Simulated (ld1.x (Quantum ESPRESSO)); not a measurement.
# Aluminium: generating and testing an ultrasoft potential, part 2 of 2

Aim: build the potential from the settings below, then test how well it stands in for the atom: other configurations, scattering, ghost states and the plane-wave cutoff that it needs.

ld1.x (Quantum ESPRESSO) 7.5; PBE, scalar-relativistic. Step numbers count through all parts.

### 3 Configuration tests

File Al.test.in:

```
 &input
   title='Al', zed=13., rel=1, dft='PBE', iswitch=2,
   config='[Ne] 3s2 3p1 3d-2'
 /
 &test
   file_pseudo='Al.UPF', nconf=8,
   configts(1)='2s2 2p6 3s2 3p1',
   configts(2)='2s2 2p6 3s2 3p0',
   configts(3)='2s2 2p6 3s1 3p0',
   configts(4)='2s2 2p6 3s0 3p0',
   configts(5)='2s2 2p6 3s2 3p0.5',
   configts(6)='2s2 2p6 3s2 3p1.3',
   configts(7)='2s1 2p6 3s2 3p1',
   configts(8)='2s2 2p6 3s1 3p2'
 /
```

Launch:

```bash
$ ld1.x < Al.test.in > Al.test.out
```

Al.test.out, the pseudopotential blocks, each with the warnings that came before it:

```text
     Warning: n=1, l=0 expected 0 nodes, found 1
     ---------------------- Testing the pseudopotential ----------------------

     Al
     scalar relativistic calculation

     atomic number is 13.00   valence charge is 11.00
     dft =PBE   lsd =0 sic =0 latt =0  beta=0.20 tr2=1.0E-14
     mesh =1135 r(mesh) = 100.48924 xmin = -7.00 dx = 0.01250

     n l     nl             e AE (Ry)        e PS (Ry)    De AE-PS (Ry)
     1 0     2S   1( 2.00)       -7.94999       -8.31970        0.36971  !
     2 1     2P   1( 6.00)       -5.11868       -5.48839        0.36971  !
     2 0     3S   1( 2.00)       -0.56982       -0.47705       -0.09277  !
     3 1     3P   1( 1.00)       -0.19934       -0.22197        0.02263  !

     eps = 4.7E-15  iter = 39

     Etot =    -485.370441 Ry,    -242.685221 Ha,   -6603.801276 eV
     Etotps =  -160.876708 Ry,     -80.438354 Ha,   -2188.839117 eV

     Ekin =      41.513699 Ry,      20.756849 Ha,     564.822648 eV
     Encl =    -337.467213 Ry,    -168.733607 Ha,   -4591.475346 eV
     Ehrt =     115.885075 Ry,      57.942537 Ha,    1576.696763 eV
     Ecxc =     -19.322092 Ry,      -9.661046 Ha,    -262.890456 eV
     (Ecc =      -0.000001 Ry,      -0.000000 Ha,      -0.000008 eV)
     Epseu=      38.513824 Ry,      19.256912 Ha,     524.007273 eV

     ---------------------- End of pseudopotential test ----------------------

     Warning: n=3, l=1 expected 1 nodes, found 2
     ---------------------- Testing the pseudopotential ----------------------

     Al
     scalar relativistic calculation

     atomic number is 13.00   valence charge is 11.00
     dft =PBE   lsd =0 sic =0 latt =0  beta=0.20 tr2=1.0E-14
     mesh =1135 r(mesh) = 100.48924 xmin = -7.00 dx = 0.01250

     n l     nl             e AE (Ry)        e PS (Ry)    De AE-PS (Ry)
     1 0     2S   1( 2.00)       -8.56277       -8.93883        0.37606  !
     2 1     2P   1( 6.00)       -5.73230       -6.11751        0.38521  !
     2 0     3S   1( 2.00)       -1.08854       -0.95476       -0.13377  !
     3 1     3P   1( 0.00)       -0.66543       -0.66543        0.00000

     eps = 7.3E-15  iter = 26

     Etot =    -484.946999 Ry,    -242.473499 Ha,   -6598.040044 eV
     Etotps =  -160.444742 Ry,     -80.222371 Ha,   -2182.961923 eV
     dEtot_ae =       0.423443 Ry
     dEtot_ps =       0.431966 Ry,   Delta E=      -0.008523 Ry

     Ekin =      41.160032 Ry,      20.580016 Ha,     560.010763 eV
     Encl =    -330.310515 Ry,    -165.155258 Ha,   -4494.103506 eV
     Ehrt =     109.580583 Ry,      54.790292 Ha,    1490.919788 eV
     Ecxc =     -18.927434 Ry,      -9.463717 Ha,    -257.520861 eV
     (Ecc =      -0.000001 Ry,      -0.000000 Ha,      -0.000008 eV)
     Epseu=      38.052592 Ry,      19.026296 Ha,     517.731892 eV

     ---------------------- End of pseudopotential test ----------------------

     ---------------------- Testing the pseudopotential ----------------------

     Al
     scalar relativistic calculation

     atomic number is 13.00   valence charge is 11.00
     dft =PBE   lsd =0 sic =0 latt =0  beta=0.20 tr2=1.0E-14
     mesh =1135 r(mesh) = 100.48924 xmin = -7.00 dx = 0.01250

     n l     nl             e AE (Ry)        e PS (Ry)    De AE-PS (Ry)
     1 0     2S   1( 2.00)       -9.46422       -9.69461        0.23038  !
     2 1     2P   1( 6.00)       -6.63407       -6.87305        0.23898  !
     2 0     3S   1( 1.00)       -1.74543       -1.50829       -0.23714  !
     3 1     3P   1( 0.00)       -1.26440       -1.26440        0.00000

     eps = 9.6E-15  iter = 27

     Etot =    -483.533964 Ry,    -241.766982 Ha,   -6578.814725 eV
     Etotps =  -159.214641 Ry,     -79.607321 Ha,   -2166.225551 eV
     dEtot_ae =       1.836478 Ry
     dEtot_ps =       1.662066 Ry,   Delta E=       0.174411 Ry

     Ekin =      40.467842 Ry,      20.233921 Ha,     550.593045 eV
     Encl =    -321.962791 Ry,    -160.981396 Ha,   -4380.526937 eV
     Ehrt =     102.579439 Ry,      51.289720 Ha,    1395.664369 eV
     Ecxc =     -18.494118 Ry,      -9.247059 Ha,    -251.625298 eV
     (Ecc =      -0.000001 Ry,      -0.000000 Ha,      -0.000008 eV)
     Epseu=      38.194987 Ry,      19.097493 Ha,     519.669270 eV

     ---------------------- End of pseudopotential test ----------------------

     ---------------------- Testing the pseudopotential ----------------------

     Al
     scalar relativistic calculation

     atomic number is 13.00   valence charge is 11.00
     dft =PBE   lsd =0 sic =0 latt =0  beta=0.20 tr2=1.0E-14
     mesh =1135 r(mesh) = 100.48924 xmin = -7.00 dx = 0.01250

     n l     nl             e AE (Ry)        e PS (Ry)    De AE-PS (Ry)
     1 0     2S   1( 2.00)      -10.48406      -10.52677        0.04271  !
     2 1     2P   1( 6.00)       -7.65394       -7.70445        0.05051  !
     2 0     3S   1( 0.00)       -2.40341       -1.98000       -0.42341  !
     3 1     3P   1( 0.00)       -1.85342       -1.85342        0.00000

     eps = 9.3E-15  iter = 23

     Etot =    -481.443415 Ry,    -240.721707 Ha,   -6550.371360 eV
     Etotps =  -157.435960 Ry,     -78.717980 Ha,   -2142.025353 eV
     dEtot_ae =       3.927026 Ry
     dEtot_ps =       3.440748 Ry,   Delta E=       0.486278 Ry

     Ekin =      39.442956 Ry,      19.721478 Ha,     536.648757 eV
     Encl =    -312.760416 Ry,    -156.380208 Ha,   -4255.322241 eV
     Ehrt =      95.558652 Ry,      47.779326 Ha,    1300.141689 eV
     Ecxc =     -18.129577 Ry,      -9.064789 Ha,    -246.665461 eV
     (Ecc =      -0.000001 Ry,      -0.000000 Ha,      -0.000008 eV)
     Epseu=      38.452426 Ry,      19.226213 Ha,     523.171904 eV

     ---------------------- End of pseudopotential test ----------------------

     ---------------------- Testing the pseudopotential ----------------------

     Al
     scalar relativistic calculation

     atomic number is 13.00   valence charge is 11.00
     dft =PBE   lsd =0 sic =0 latt =0  beta=0.20 tr2=1.0E-14
     mesh =1135 r(mesh) = 100.48924 xmin = -7.00 dx = 0.01250

     n l     nl             e AE (Ry)        e PS (Ry)    De AE-PS (Ry)
     1 0     2S   1( 2.00)       -8.23211       -8.60151        0.36940  !
     2 1     2P   1( 6.00)       -5.40112       -5.77133        0.37021  !
     2 0     3S   1( 2.00)       -0.81538       -0.70522       -0.11016  !
     3 1     3P   1( 0.50)       -0.41902       -0.43376        0.01474  !

     eps = 7.2E-15  iter = 43

     Etot =    -485.217152 Ry,    -242.608576 Ha,   -6601.715673 eV
     Etotps =  -160.713708 Ry,     -80.356854 Ha,   -2186.621391 eV
     dEtot_ae =       0.153289 Ry
     dEtot_ps =       0.163000 Ry,   Delta E=      -0.009711 Ry

     Ekin =      41.116219 Ry,      20.558110 Ha,     559.414660 eV
     Encl =    -334.287627 Ry,    -167.143814 Ha,   -4548.214869 eV
     Ehrt =     112.953583 Ry,      56.476792 Ha,    1536.811788 eV
     Ecxc =     -19.136977 Ry,      -9.568488 Ha,    -260.371834 eV
     (Ecc =      -0.000001 Ry,      -0.000000 Ha,      -0.000008 eV)
     Epseu=      38.641094 Ry,      19.320547 Ha,     525.738866 eV

     ---------------------- End of pseudopotential test ----------------------

     ---------------------- Testing the pseudopotential ----------------------

     Al
     scalar relativistic calculation

     atomic number is 13.00   valence charge is 11.00
     dft =PBE   lsd =0 sic =0 latt =0  beta=0.20 tr2=1.0E-14
     mesh =1135 r(mesh) = 100.48924 xmin = -7.00 dx = 0.01250

     n l     nl             e AE (Ry)        e PS (Ry)    De AE-PS (Ry)
     1 0     2S   1( 2.00)       -7.80868       -8.17432        0.36563  !
     2 1     2P   1( 6.00)       -4.97726       -5.34264        0.36539  !
     2 0     3S   1( 2.00)       -0.44077       -0.35335       -0.08742  !
     3 1     3P   1( 1.30)       -0.08482       -0.10782        0.02300  !

     eps = 5.0E-15  iter = 43

     Etot =    -485.412675 Ry,    -242.706338 Ha,   -6604.375895 eV
     Etotps =  -160.925887 Ry,     -80.462943 Ha,   -2189.508227 eV
     dEtot_ae =      -0.042234 Ry
     dEtot_ps =      -0.049179 Ry,   Delta E=       0.006945 Ry

     Ekin =      41.699626 Ry,      20.849813 Ha,     567.352320 eV
     Encl =    -339.097925 Ry,    -169.548963 Ha,   -4613.662307 eV
     Ehrt =     117.457640 Ry,      58.728820 Ha,    1598.092608 eV
     Ecxc =     -19.418087 Ry,      -9.709044 Ha,    -264.196537 eV
     (Ecc =      -0.000001 Ry,      -0.000000 Ha,      -0.000008 eV)
     Epseu=      38.432859 Ry,      19.216430 Ha,     522.905688 eV

     ---------------------- End of pseudopotential test ----------------------

     Warning: n=2, l=1 expected 0 nodes, found 1
     ---------------------- Testing the pseudopotential ----------------------

     Al
     scalar relativistic calculation

     atomic number is 13.00   valence charge is 11.00
     dft =PBE   lsd =0 sic =0 latt =0  beta=0.20 tr2=1.0E-14
     mesh =1135 r(mesh) = 100.48924 xmin = -7.00 dx = 0.01250

     n l     nl             e AE (Ry)        e PS (Ry)    De AE-PS (Ry)
     1 0     2S   1( 1.00)       -9.83739      -10.63128        0.79389  !
     2 1     2P   1( 6.00)       -7.04277       -7.82773        0.78496  !
     2 0     3S   1( 2.00)       -1.33863       -1.13417       -0.20446  !
     3 1     3P   1( 1.00)       -0.84607       -0.83303       -0.01304  !

     eps = 8.9E-15  iter = 35

     Etot =    -476.498387 Ry,    -238.249193 Ha,   -6483.090826 eV
     Etotps =  -151.409958 Ry,     -75.704979 Ha,   -2060.037425 eV
     dEtot_ae =       8.872054 Ry
     dEtot_ps =       9.466750 Ry,   Delta E=      -0.594695 Ry

     Ekin =      38.839857 Ry,      19.419929 Ha,     528.443177 eV
     Encl =    -305.626629 Ry,    -152.813315 Ha,   -4158.262126 eV
     Ehrt =      95.748352 Ry,      47.874176 Ha,    1302.722688 eV
     Ecxc =     -17.009696 Ry,      -8.504848 Ha,    -231.428709 eV
     (Ecc =      -0.000001 Ry,      -0.000000 Ha,      -0.000008 eV)
     Epseu=      36.638159 Ry,      18.319079 Ha,     498.487545 eV

     ---------------------- End of pseudopotential test ----------------------

     ---------------------- Testing the pseudopotential ----------------------

     Al
     scalar relativistic calculation

     atomic number is 13.00   valence charge is 11.00
     dft =PBE   lsd =0 sic =0 latt =0  beta=0.20 tr2=1.0E-14
     mesh =1135 r(mesh) = 100.48924 xmin = -7.00 dx = 0.01250

     n l     nl             e AE (Ry)        e PS (Ry)    De AE-PS (Ry)
     1 0     2S   1( 2.00)       -8.08366       -8.37555        0.29189  !
     2 1     2P   1( 6.00)       -5.25152       -5.54340        0.29189  !
     2 0     3S   1( 1.00)       -0.63016       -0.50835       -0.12182  !
     3 1     3P   1( 2.00)       -0.24571       -0.25138        0.00566  !

     eps = 6.1E-15  iter = 29

     Etot =    -484.992719 Ry,    -242.496359 Ha,   -6598.662099 eV
     Etotps =  -160.620703 Ry,     -80.310352 Ha,   -2185.355998 eV
     dEtot_ae =       0.377723 Ry
     dEtot_ps =       0.256005 Ry,   Delta E=       0.121718 Ry

     Ekin =      41.986379 Ry,      20.993190 Ha,     571.253789 eV
     Encl =    -336.931205 Ry,    -168.465602 Ha,   -4584.182574 eV
     Ehrt =     115.344000 Ry,      57.672000 Ha,    1569.335065 eV
     Ecxc =     -19.292708 Ry,      -9.646354 Ha,    -262.490664 eV
     (Ecc =      -0.000001 Ry,      -0.000000 Ha,      -0.000008 eV)
     Epseu=      38.272831 Ry,      19.136415 Ha,     520.728388 eV

     ---------------------- End of pseudopotential test ----------------------
```

Excitation and ionisation energies from 2s2 2p6 3s2 3p1, with the error of the potential. A star marks tests that logged a warning.

```csv
valence configuration,charge,ΔE all-electron (eV),error AE − PS (meV)
2s2 2p6 3s2 3p0 *,+1,5.761,-116
2s2 2p6 3s1 3p0,+2,24.987,+2373
2s2 2p6 3s0 3p0,+3,53.430,+6616
2s2 2p6 3s2 3p0.5,+0.5,2.086,-132
2s2 2p6 3s2 3p1.3,-0.3,-0.575,+94
2s1 2p6 3s2 3p1 *,+1,120.710,-8091
2s2 2p6 3s1 3p2,0,5.139,+1656
```

### 4 Scattering by logarithmic derivatives

Taken from the files of the generation run. The phase is arctan(r·u′/u) with u = r·R, unwrapped, with energies in Ry. A pole is an energy at which the radial function vanishes at the test radius. The pseudo phase is shifted by a multiple of π to meet the all-electron one at the reference energy. Levels narrower than the energy grid can be missing from the poles. Left out: s, where the overlap operator is not positive , so their phases aren't trusted. The last column is the largest difference on the grid between −1 and +1 Ry.

| channel | radius (bohr) | reference (Ry) | poles AE | poles PS | window around the reference with phases within 0.05 rad (Ry) | largest difference near zero (rad) |
| --- | --- | --- | --- | --- | --- | --- |
| p | 1.50 | -0.20 | -4.84 | -5.21, -0.66 | not even at the reference energy | 3.193 |
| d | 1.50 | -0.10 | none | none | below 0.1 | 0.082 |

Phases (rad) along the scan:

```csv
E (Ry),p AE,p PS,d AE,d PS
-10.00,1.337,4.479,1.368,1.365
-9.52,1.329,4.471,1.363,1.361
-9.04,1.319,4.462,1.358,1.355
-8.56,1.308,4.450,1.353,1.350
-8.08,1.294,4.435,1.347,1.344
-7.60,1.277,4.416,1.341,1.337
-7.12,1.253,4.387,1.335,1.330
-6.64,1.217,4.335,1.327,1.323
-6.16,1.149,4.194,1.319,1.314
-5.68,0.931,2.816,1.310,1.305
-5.20,-0.995,1.565,1.301,1.295
-4.72,-1.631,1.429,1.290,1.283
-4.24,-1.744,1.375,1.278,1.270
-3.76,-1.799,1.341,1.264,1.255
-3.28,-1.837,1.315,1.248,1.238
-2.80,-1.871,1.291,1.230,1.218
-2.32,-1.905,1.268,1.209,1.195
-1.84,-1.940,1.244,1.184,1.167
-1.36,-1.981,1.215,1.153,1.132
-0.88,-2.030,1.163,1.115,1.088
-0.40,-2.090,-1.941,1.067,1.032
0.08,-2.169,-1.993,1.004,0.956
0.56,-2.276,-2.036,0.919,0.851
1.04,-2.426,-2.084,0.797,0.696
1.52,-2.643,-2.141,0.616,0.463
2.00,-2.948,-2.210,0.344,0.122
2.48,-3.322,-2.297,-0.037,-0.298
2.96,-3.680,-2.408,-0.455,-0.677
3.44,-3.956,-2.550,-0.794,-0.949
3.92,-4.148,-2.732,-1.026,-1.129
4.40,-4.281,-2.955,-1.181,-1.251
4.88,-4.377,-3.207,-1.288,-1.338
```

### 5 Plane-wave convergence, by spherical Bessel functions

A separate test, outside the generator: the pseudo-atom's Hamiltonian at the reference potential is diagonalised in spherical Bessel functions j_l(qr) that vanish at 20 bohr, with q² up to the cutoff.

Even at 400 Ry an occupied level stays 599 mRy from its reference, so no cutoffs are read; the levels have long settled, so the basis size isn't the cause: the level found isn't the valence state, or the test fails for this file. The overlap operator is not positive in s (lowest eigenvalue -0.143), so the test is not defined there. The ghost test is not conclusive.

### 6 What came out

This closing draws on all 2 parts.

| quantity | value |
| --- | --- |
| cutoffs | not determined |
| bound ghosts | not determined |
| largest miss of a reference level | 5030 meV (2s) |
| largest test error (AE − PS) | -8091 meV, for 2s1 2p6 3s2 3p1 (one of 3 tests with a warning) |
| largest phase difference near zero energy, channels read | 3.193 rad |
| lowest eigenvalue of the overlap (Bessel basis) | -0.143 (s) |

What this shows: The overlap operator is not positive definite in s, so a plane-wave run would break down once the basis is large enough. Already in the reference configuration the 2s level is off by 5030 meV. By total energies transferability is poor: the largest error is 8091 meV on 120.7 eV, for 2s1 2p6 3s2 3p1. That test lies far up in energy; among those under 40 eV, nearer to bonding, the largest error is 2373 meV. Even at 400 Ry an occupied level stays 599 mRy from its reference, so no cutoffs are read; the levels have long settled, so the basis size isn't the cause: the level found isn't the valence state, or the test fails for this file. Ghosts could not be judged. Of the channels read, p scatters worst near zero energy, by up to 3.19 rad. A step near π is an extra or missing state, not a misfit of shape. The pseudo curves have a pole with no partner nearby in the atom's: p at -0.66 Ry. These are tests on the free atom; a crystal test is still owed.

The run behind this needed 2.8 s of wall time on one thread of Intel Xeon Platinum 8488C. The machine was shared with other jobs, which can slow a run.
